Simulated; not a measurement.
# Ga2O3: melt and quench

All numbers below are computed with an electronic-structure code (DFT PBE, scalar-relativistic, plane waves, PAW).

## 1. The structure to begin with

The cell holds 15 atoms (Ga6O9): a = 5.474 Å, b = 5.458 Å, c = 5.623 Å, α = 90.30°, β = 90.30°, γ = 90.79°.

It is the last frame of an earlier stage of the same melt, run at 3000 K.

Coordinates:

```xyz
15
Lattice="5.4743 -0.0378 -0.0148 -0.0378 5.4580 -0.0143 -0.0148 -0.0143 5.6231" Properties=species:S:1:pos:R:3 pbc="T T T"
Ga    5.2997    2.5342    4.0502
Ga    5.2185    3.9674    1.7215
Ga    2.5063    5.0496    1.3208
Ga    3.5454    0.2000    3.6558
Ga    2.3288    3.0144    4.5780
Ga    4.9276    1.1366    0.7038
O     3.2715    4.9222    5.3745
O     5.0738    0.8065    4.6860
O     2.2111    1.3757    3.9763
O     3.6574    4.1176    2.5327
O     0.9763    3.6357    3.3501
O     4.2242    2.8223    0.0154
O     4.4373    1.8636    2.4120
O     1.0164    4.0677    0.0478
O     0.6546    0.0564    2.0861
```

## 2. The last frame at 3000 K on a finer mesh

The electrons keep the Fermi-Dirac width of that temperature.

input.yaml

```yaml
crystal:
  lattice:
    - [5.474258, -0.037845, -0.014794]
    - [-0.037845, 5.458001, -0.014321]
    - [-0.014794, -0.014321, 5.623118]
  atoms:
    - { symbol: Ga, position: [0.9733425379, 0.4729541865, 0.7240407721] }
    - { symbol: Ga, position: [0.9591870766, 0.7343540261, 0.3105355746] }
    - { symbol: Ga, position: [0.4649028207, 0.9290143895, 0.2384730415] }
    - { symbol: Ga, position: [0.6497117603, 0.0428527342, 0.6519480085] }
    - { symbol: Ga, position: [0.4314729951, 0.5574198531, 0.816696532] }
    - { symbol: Ga, position: [0.9019649067, 0.2148274437, 0.1280765367] }
    - { symbol: O, position: [0.6064900739, 0.9085542122, 0.9596957705] }
    - { symbol: O, position: [0.9301949622, 0.1564019855, 0.8361826054] }
    - { symbol: O, position: [0.4075984538, 0.2567393388, 0.708862869] }
    - { symbol: O, position: [0.6745870138, 0.7602765465, 0.4541184871] }
    - { symbol: O, position: [0.1845859919, 0.6689699198, 0.5979561583] }
    - { symbol: O, position: [0.7752687767, 0.522483861, 0.0061007294] }
    - { symbol: O, position: [0.8141584066, 0.3482228355, 0.4319682782] }
    - { symbol: O, position: [0.1908589486, 0.7466177912, 0.0108994618] }
    - { symbol: O, position: [0.1206607345, 0.012152129, 0.3713286596] }
basis:
  ecutwfc: 420
kpoints:
  mp_grid: { grid: [4, 4, 4] }
hamiltonian:
  xc: pbe
scf:
  occupations: { method: fermi_dirac, width: 0.2585 }
output:
  forces: true
  stress: true
  eigenvalues: true
  populations: true
  write_density: true
  write_potential: true
  elf: true
  volumetric_format: npy
```

Launch:

```console
$ dft run input.yaml --threads 2 --pin off --max-ram 5120MiB --backend cpu --events-out ev --progress --plain --runs-dir out
```

What time and memory should one allow on 2 threads of Arm Neoverse V2, shared host?

About 33 s, with a peak of 0.65 GiB.
